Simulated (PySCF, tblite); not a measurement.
# C₇H₉OPSe: geometry, infrared bands and NMR shifts

Wanted: the infrared bands and NMR shifts of C₇H₉OPSe (`C[C@@H]1C[P@@]1(=[Se])c1ccco1`), by calculation.

Computed with tblite 0.8.0 and PySCF 2.14.0, with density-fitted response routines of our own, on a single molecule in the gas phase. Atoms are numbered from 0 throughout.

## Step 1: The starting structure

19 atoms, charge 0, multiplicity 1; geometry from: force field or distance geometry start.

Bonds of the start (Å): C0–C1 1.49, C1–C2 1.53, C2–P3 1.78, P3–Se4 2.07, P3–C5 1.78, C5–C6 1.38, C6–C7 1.39, C7–C8 1.39, C8–O9 1.33, P3–C1 1.81, O9–C5 1.31, C0–H10 1.12, C0–H11 1.13, C0–H12 1.12, C1–H13 1.10, C2–H14 1.09, C2–H15 1.12, C6–H16 1.09, C7–H17 1.07, C8–H18 1.09.

## Step 2: Geometry optimisation with GFN2-xTB

Job settings and geometry (Å):

```
{"job": {"kind": "relax", "xc": "GFN2-xTB", "basis": "xTB"}, "charge": 0, "multiplicity": 1}
C     -3.124700     0.434300     0.062700
C     -1.720300     0.393000    -0.418600
C     -1.296200    -1.001300    -0.900200
P     -0.437200    -0.432600     0.555800
Se    -0.801100    -1.835800     2.036600
C      1.253000     0.113100     0.461400
C      2.377100    -0.689400     0.507400
C      3.482500     0.142500     0.404800
C      2.947700     1.420300     0.292000
O      1.621300     1.361700     0.337500
H     -3.756100     0.924500    -0.719900
H     -3.534100    -0.601400     0.248900
H     -3.253800     0.982100     1.034400
H     -1.403800     1.219700    -1.077800
H     -0.800700    -0.986400    -1.872300
H     -2.062400    -1.813000    -0.784300
H      2.426800    -1.771700     0.617700
H      4.509700    -0.163500     0.400500
H      3.562300     2.313100     0.194000
```

Launch:

```
> OMP_NUM_THREADS=1 python probes_run.py task.json out
```

The driver reads the jobs from task.json and runs them one after another.

Standard output:

```text
step      E/eV     max force
  0    -796.99442    2.289
  1    -797.23901    1.006
  2    -797.31663    0.807
  3    -797.39572    0.546
  4    -797.43072    0.428
  5    -797.46047    0.349
  6    -797.47947    0.329
  7    -797.49662    0.305
  8    -797.51139    0.281
  9    -797.52642    0.274
 10    -797.53987    0.296
 11    -797.55195    0.208
 12    -797.56231    0.210
 13    -797.57156    0.205
 14    -797.58023    0.226
 15    -797.58775    0.206
 16    -797.59414    0.207
 17    -797.60049    0.191
 18    -797.60727    0.259
 19    -797.61398    0.232
 20    -797.61921    0.158
 21    -797.62240    0.141
 22    -797.62487    0.102
 23    -797.62789    0.141
 24    -797.63135    0.159
 25    -797.63481    0.186
 26    -797.63804    0.154
 27    -797.64114    0.116
 28    -797.64415    0.123
 29    -797.64705    0.120
 30    -797.64979    0.125
 31    -797.65260    0.125
 32    -797.65556    0.132
 33    -797.65832    0.122
 34    -797.66054    0.125
 35    -797.66229    0.114
 36    -797.66384    0.100
 37    -797.66545    0.121
 38    -797.66713    0.128
 39    -797.66885    0.118
 40    -797.67053    0.118
 41    -797.67208    0.102
 42    -797.67349    0.084
 43    -797.67479    0.077
 44    -797.67597    0.076
 45    -797.67702    0.093
 46    -797.67799    0.075
 47    -797.67899    0.085
 48    -797.68004    0.090
 49    -797.68133    0.083
 50    -797.68224    0.062
 51    -797.68332    0.061
 52    -797.68422    0.066
 53    -797.68492    0.053
 54    -797.68537    0.051
 55    -797.68578    0.048
 56    -797.68625    0.053
 57    -797.68677    0.056
 58    -797.68726    0.044
 59    -797.68767    0.045
 60    -797.68802    0.041
 61    -797.68832    0.033
 62    -797.68854    0.033
 63    -797.68869    0.031
 64    -797.68879    0.026
 65    -797.68888    0.025
 66    -797.68897    0.024
 67    -797.68906    0.020
 68    -797.68915    0.022
 69    -797.68925    0.026
 70    -797.68938    0.030
 71    -797.68955    0.031
 72    -797.68976    0.031
 73    -797.68999    0.032
 74    -797.69020    0.034
 75    -797.69040    0.036
 76    -797.69063    0.035
 77    -797.69090    0.042
 78    -797.69116    0.034
 79    -797.69137    0.036
 80    -797.69159    0.034
 81    -797.69189    0.052
 82    -797.69236    0.064
 83    -797.69299    0.061
 84    -797.69370    0.075
 85    -797.69446    0.067
 86    -797.69537    0.092
 87    -797.69646    0.099
 88    -797.69763    0.084
 89    -797.69825    0.130
 90    -797.69963    0.109
 91    -797.70068    0.077
 92    -797.70226    0.074
 93    -797.70313    0.057
 94    -797.70390    0.083
 95    -797.70465    0.069
 96    -797.70561    0.077
 97    -797.70742    0.196
 98    -797.70991    0.079
 99    -797.71136    0.068
100    -797.71327    0.169
101    -797.71471    0.079
102    -797.71583    0.074
103    -797.71672    0.278
104    -797.71942    0.107
105    -797.72030    0.085
106    -797.72074    0.152
107    -797.72168    0.062
108    -797.72216    0.050
109    -797.72287    0.061
110    -797.72317    0.053
111    -797.72344    0.039
112    -797.72417    0.058
113    -797.72464    0.072
114    -797.72567    0.069
115    -797.72690    0.075
116    -797.72785    0.068
117    -797.72875    0.070
118    -797.72985    0.095
119    -797.73108    0.121
120    -797.73252    0.068
121    -797.73431    0.063
122    -797.73548    0.068
123    -797.73689    0.092
124    -797.73778    0.082
125    -797.73875    0.069
126    -797.73965    0.065
127    -797.74039    0.058
128    -797.74095    0.077
129    -797.74157    0.074
130    -797.74226    0.058
131    -797.74313    0.047
132    -797.74361    0.048
133    -797.74388    0.037
134    -797.74415    0.032
135    -797.74450    0.035
136    -797.74476    0.032
137    -797.74492    0.026
138    -797.74501    0.023
139    -797.74507    0.020
140    -797.74514    0.017
141    -797.74520    0.016
142    -797.74523    0.020
143    -797.74527    0.018
144    -797.74529    0.014
145    -797.74531    0.013
146    -797.74533    0.016
147    -797.74536    0.015
148    -797.74538    0.015
149    -797.74541    0.018
150    -797.74545    0.020
151    -797.74550    0.017
152    -797.74558    0.017
153    -797.74566    0.014
154    -797.74573    0.016
155    -797.74579    0.020
156    -797.74584    0.018
157    -797.74588    0.012
158    -797.74591    0.012
159    -797.74594    0.012
160    -797.74596    0.008
```

Relaxation path: (not every step is listed)

```tsv
step	energy from step 0 (eV)	largest force (eV/Å)
0	0.0000	2.2887
1	-0.2446	1.0063
2	-0.3222	0.8068
3	-0.4013	0.5461
4	-0.4363	0.4280
5	-0.4660	0.3490
6	-0.4851	0.3291
7	-0.5022	0.3054
8	-0.5170	0.2812
22	-0.6304	0.1022
36	-0.6694	0.1003
50	-0.6878	0.0619
64	-0.6944	0.0261
78	-0.6967	0.0339
92	-0.7078	0.0737
106	-0.7263	0.1515
120	-0.7381	0.0678
134	-0.7497	0.0324
148	-0.7510	0.0151
155	-0.7514	0.0203
156	-0.7514	0.0184
157	-0.7515	0.0120
158	-0.7515	0.0117
159	-0.7515	0.0117
160	-0.7515	0.0082
```

Close pairs (by a distance rule), those that changed most:

```tsv
bond	before (Å)	after (Å)	change (Å)
C5–O9	1.308	1.351	+0.043
C2–P3	1.784	1.825	+0.041
C0–H11	1.129	1.090	-0.039
C2–H15	1.122	1.083	-0.039
C0–H12	1.123	1.088	-0.035
C0–H10	1.119	1.090	-0.029
C7–C8	1.390	1.362	-0.028
C1–P3	1.810	1.836	+0.026
```

The next job starts from the end point, and lists it.

## Step 3: Harmonic vibrations with GFN2-xTB

Job settings and geometry (Å):

```
{"job": {"kind": "ir", "xc": "GFN2-xTB", "basis": "xTB"}, "charge": 0, "multiplicity": 1}
C     -3.030609     0.410675     0.319246
C     -1.612897     0.425351    -0.184990
C     -1.214333    -0.627860    -1.234926
P     -0.455109    -0.871171     0.406505
Se    -0.901434    -2.441041     1.712059
C      1.214815    -0.224468     0.342554
C      2.317347    -0.556775     1.082173
C      3.355998     0.277635     0.613040
C      2.807347     1.048609    -0.366572
O      1.511179     0.753712    -0.540298
H     -3.714263     0.745538    -0.460591
H     -3.310650    -0.599261     0.618651
H     -3.140705     1.065631     1.181160
H     -1.196739     1.414704    -0.347733
H     -0.605423    -0.295506    -2.065239
H     -1.988973    -1.332124    -1.512855
H      2.362967    -1.300614     1.851681
H      4.369086     0.300652     0.957858
H      3.222591     1.815564    -0.990915
```

Standard output:

```text
mode    cm-1     km/mol
  1      35.7      0.99
  2      68.3      1.20
  3      79.8      0.54
  4      90.0      1.67
  5     135.6      0.66
  6     183.6      0.19
  7     225.7      3.33
  8     231.9      7.60
  9     265.5      8.49
 10     348.2      4.59
 11     383.7      1.27
 12     535.7     41.13
 13     581.3      0.62
 14     597.6      2.80
 15     668.1     24.25
 16     701.6     62.09
 17     761.6     69.61
 18     773.3     12.71
 19     825.1      8.65
 20     851.5      0.77
 21     855.6      1.23
 22     880.7     18.04
 23     909.8     15.28
 24     935.2     21.27
 25     961.0     34.88
 26    1000.9      7.60
 27    1030.2     37.65
 28    1078.9     17.79
 29    1081.4     14.24
 30    1113.8      5.86
 31    1124.9     11.30
 32    1152.7      2.08
 33    1183.6     36.84
 34    1212.7      5.09
 35    1282.0      1.74
 36    1361.1      2.61
 37    1378.0      5.30
 38    1408.5      6.56
 39    1430.3     10.49
 40    1478.0      4.20
 41    1482.7      4.08
 42    1546.8      3.38
 43    3003.6     18.42
 44    3005.7     16.44
 45    3013.0     16.77
 46    3033.5     11.70
 47    3037.3      5.69
 48    3060.8      7.78
 49    3164.1      1.97
 50    3180.0      7.56
 51    3193.1      6.93
```

Which atoms move in the most intense modes:

```tsv
cm⁻¹	km/mol	atoms
536	41.1	P3 63 %
668	24.2	C1 29 %, C2 22 %, P3 16 %, H14 12 %
702	62.1	P3 49 %, C2 20 %, C1 16 %
762	69.6	H15 32 %, H14 30 %, C2 17 %
935	21.3	H12 22 %, C2 20 %, C0 14 %, H11 12 %
961	34.9	H13 47 %
1030	37.6	H16 54 %, H17 23 %
1184	36.8	C5 25 %, O9 16 %, H18 15 %, C6 14 %
```

## Step 4: Nuclear shieldings: PBE0/pcSseg-1

Settings changed since step 3:

```diff
@@ -1,2 +1,2 @@
-{"job": {"kind": "ir", "xc": "GFN2-xTB", "basis": "xTB"}, "charge": 0, "multiplicity": 1}
+{"job": {"kind": "nmr", "xc": "PBE0", "basis": "pcSseg-1"}, "charge": 0, "multiplicity": 1}
 C     -3.030609     0.410675     0.319246
```

With the program's defaults for keys left out, this is: GIAO PBE0/pcSseg-1 NMR shielding, non-relativistic, gas phase.

Standard output:

```text
coarse grid: 77432 points
cycle   1  E = -3089.0550295966  dE =  9.444e-01  |g| = 8.127e-01  |ddm| = 4.461e+00
cycle   2  E = -3089.0109592490  dE =  4.407e-02  |g| = 7.440e-01  |ddm| = 1.391e+00
cycle   3  E = -3089.1120247275  dE = -1.011e-01  |g| = 2.949e-01  |ddm| = 1.110e+00
cycle   4  E = -3089.1321048175  dE = -2.008e-02  |g| = 8.123e-02  |ddm| = 4.158e-01
cycle   5  E = -3089.1334257296  dE = -1.321e-03  |g| = 2.946e-02  |ddm| = 1.074e-01
cycle   6  E = -3089.1336162907  dE = -1.906e-04  |g| = 6.490e-03  |ddm| = 3.312e-02
cycle   7  E = -3089.1336240894  dE = -7.799e-06  |g| = 2.588e-03  |ddm| = 7.260e-03
final grid: 163016 points
cycle   8  E = -3089.1336569806  dE =  3.773e-06  |g| = 4.810e-03  |ddm| = 7.212e-03
cycle   9  E = -3089.1336427571  dE =  1.422e-05  |g| = 9.186e-03  |ddm| = 1.179e-02
cycle  10  E = -3089.1336624455  dE = -1.969e-05  |g| = 4.106e-04  |ddm| = 7.762e-03
cycle  11  E = -3089.1336624836  dE = -3.807e-08  |g| = 8.440e-05  |ddm| = 4.641e-04
cycle  12  E = -3089.1336624849  dE = -1.274e-09  |g| = 2.339e-05  |ddm| = 1.025e-04
cycle  13  E = -3089.1336624850  dE = -1.392e-10  |g| = 3.744e-06  |ddm| = 3.424e-05
converged SCF energy = -3089.1336624850

GIAO shielding tensors (ppm)
atom      isotropic    diamagn.    paramagn.     s11        s22        s33       span
  0 C      171.111     242.947     -71.836    158.577    166.268    188.488     29.911
  1 C      160.078     258.538     -98.460    128.074    166.743    185.417     57.342
  2 C      160.638     259.238     -98.600    132.683    162.942    186.288     53.605
  3 P      411.657     965.265    -553.608    220.979    297.256    716.735    495.756
  4 Se    2494.559    3000.954    -506.395   2143.255   2378.899   2961.522    818.266
  5 C       35.756     258.296    -222.540    -24.752     40.520     91.499    116.251
  6 C       53.180     253.311    -200.132    -49.559     45.082    164.015    213.574
  7 C       67.651     260.727    -193.076    -17.638     59.369    161.222    178.859
  8 C       34.481     248.911    -214.430    -44.597     44.146    103.895    148.492
  9 O       37.471     398.385    -360.914   -100.051    -43.134    255.598    355.649
 10 H       30.215      27.055       3.160     24.918     27.362     38.365     13.447
 11 H       30.167      28.962       1.205     23.733     32.119     34.648     10.915
 12 H       30.106      27.967       2.138     25.243     26.960     38.115     12.872
 13 H       29.547      34.222      -4.675     22.374     29.227     37.040     14.666
 14 H       29.645      33.166      -3.521     23.750     27.536     37.647     13.897
 15 H       30.729      32.548      -1.819     25.959     28.604     37.624     11.665
 16 H       23.992      32.654      -8.662     20.071     22.211     29.695      9.624
 17 H       24.948      30.638      -5.689     22.650     25.363     26.832      4.182
 18 H       24.038      29.237      -5.199     20.581     24.854     26.680      6.100
```

It took 1.8 min on 1 thread of Arm Neoverse N1, shared host; peak memory 1.1 GiB.

Shifts follow as δ = σ(reference) − σ, with reference shieldings (ppm) from runs at the same level and on the same kind of geometry: ¹H TMS 31.72, ¹³C TMS 186.9, ¹⁷O H2O 336.1, ³¹P H3PO4 318.4, ⁷⁷Se Me2Se 1758. The references are single molecules in the gas phase, so shifts against H2O, NH3, PH3, H3PO4 or CFCl3 are not on the usual liquid scales and can be off by tens of ppm. Atoms listed in one row are averaged.

```tsv
atoms	environment	σ (ppm)	δ (ppm)
C8	aromatic CH next to the ring oxygen	34.5	152.4
C5	substituted aromatic carbon next to the ring oxygen	35.8	151.2
C6	aromatic CH	53.2	133.7
C7	aromatic CH	67.7	119.3
C1	three-membered-ring carbon	160.1	26.8
C2	three-membered-ring carbon	160.6	26.3
C0	methyl carbon	171.1	15.8
H16	hydrogen on an aromatic CH	23.99	7.72
H18	hydrogen on an aromatic CH next to the ring oxygen	24.04	7.68
H17	hydrogen on an aromatic CH	24.95	6.77
H13	hydrogen on a three-membered-ring carbon	29.55	2.17
H14	hydrogen on a three-membered-ring carbon	29.64	2.07
H10, H11, H12	hydrogen on a methyl carbon	30.16	1.55
H15	hydrogen on a three-membered-ring carbon	30.73	0.99
P3	phosphorus bonded to 3 C, Se, in a 3-membered ring	411.7	-93.3
Se4	selenium bonded to P	2495	-736
O9	aromatic ring oxygen	37.5	298.6
```

Charges from the same density, by scheme (e):

```tsv
atoms	Mulliken	IAO	Hirshfeld	ESP fit
C0	-0.17	-0.42	-0.12	-0.34
C1	-0.44	-0.30	-0.06	0.14
C2	-0.30	-0.49	-0.12	-0.29
P3	0.60	0.92	0.27	-0.30
Se4	-0.42	-0.50	-0.27	-0.19
C5	0.01	-0.09	0.00	0.51
C6	-0.08	-0.19	-0.07	-0.39
C7	-0.16	-0.22	-0.08	-0.06
C8	0.17	0.01	0.02	-0.32
O9	-0.38	-0.23	-0.05	-0.07
```

Mayer bond orders: C0–C1 1.04, C1–C2 0.87, C2–P3 0.90, P3–Se4 1.56, P3–C5 0.89, C5–C6 1.52, C6–C7 1.28, C7–C8 1.59, C8–O9 1.09, P3–C1 0.85, O9–C5 1.02.

Ring of atoms C1, C2, P3: NICS(0) -28.0, NICS(1) -6.3, NICS(1)zz -14.9 ppm (means of both faces).

The two faces differ (NICS(1)zz -18.4 and -11.4 ppm).

In rings of three or four atoms NICS is ruled by the nearby σ bonds, so it says little on aromaticity.

Ring of atoms C5, C6, C7, C8, O9: NICS(0) -11.3, NICS(1) -10.3, NICS(1)zz -25.2 ppm (means of both faces).

## Step 5: Results

| quantity | value |
| --- | --- |
| strongest single infrared mode (GFN2-xTB) | 762 cm⁻¹, 70 km/mol |
| zero-point energy (GFN2-xTB) | 88.5 kcal/mol |
| ¹³C shifts against TMS (PBE0/pcSseg-1) | 152.4, 151.2, 133.7, 119.3, 26.8, 26.3, 15.8 ppm |
| ¹H shifts against TMS (PBE0/pcSseg-1, means over atoms taken as alike) | 7.72, 7.68, 6.77, 2.17, 2.07, 1.55, 0.99 ppm |
| ³¹P shifts against H3PO4 (PBE0/pcSseg-1) | -93.3 ppm |
| ⁷⁷Se shifts against Me2Se (PBE0/pcSseg-1) | -736 ppm |
| ¹⁷O shifts against H2O (PBE0/pcSseg-1) | 298.6 ppm |

What this shows: Relaxing lowered the energy by 0.752 eV in 160 steps; the close pair that moved most is C5–O9, from 1.308 to 1.351 Å. No mode is imaginary among the 51: a minimum at this level. The strongest single mode, at 762 cm⁻¹, is carried by H15, H14, C2. Unscaled tight-binding wavenumbers are off by several per cent, some by more. Its intensities can rank the bands wrongly. At PBE0/pcSseg-1: The widest tensor belongs to Se4: span 818 ppm, with a paramagnetic part of -506 ppm. NICS(1)zz of -25 ppm above the planar ring from C5 marks a diatropic (aromatic) ring current. Spin-orbit coupling is left out, which matters for shieldings and couplings at and beside the heavy atoms.
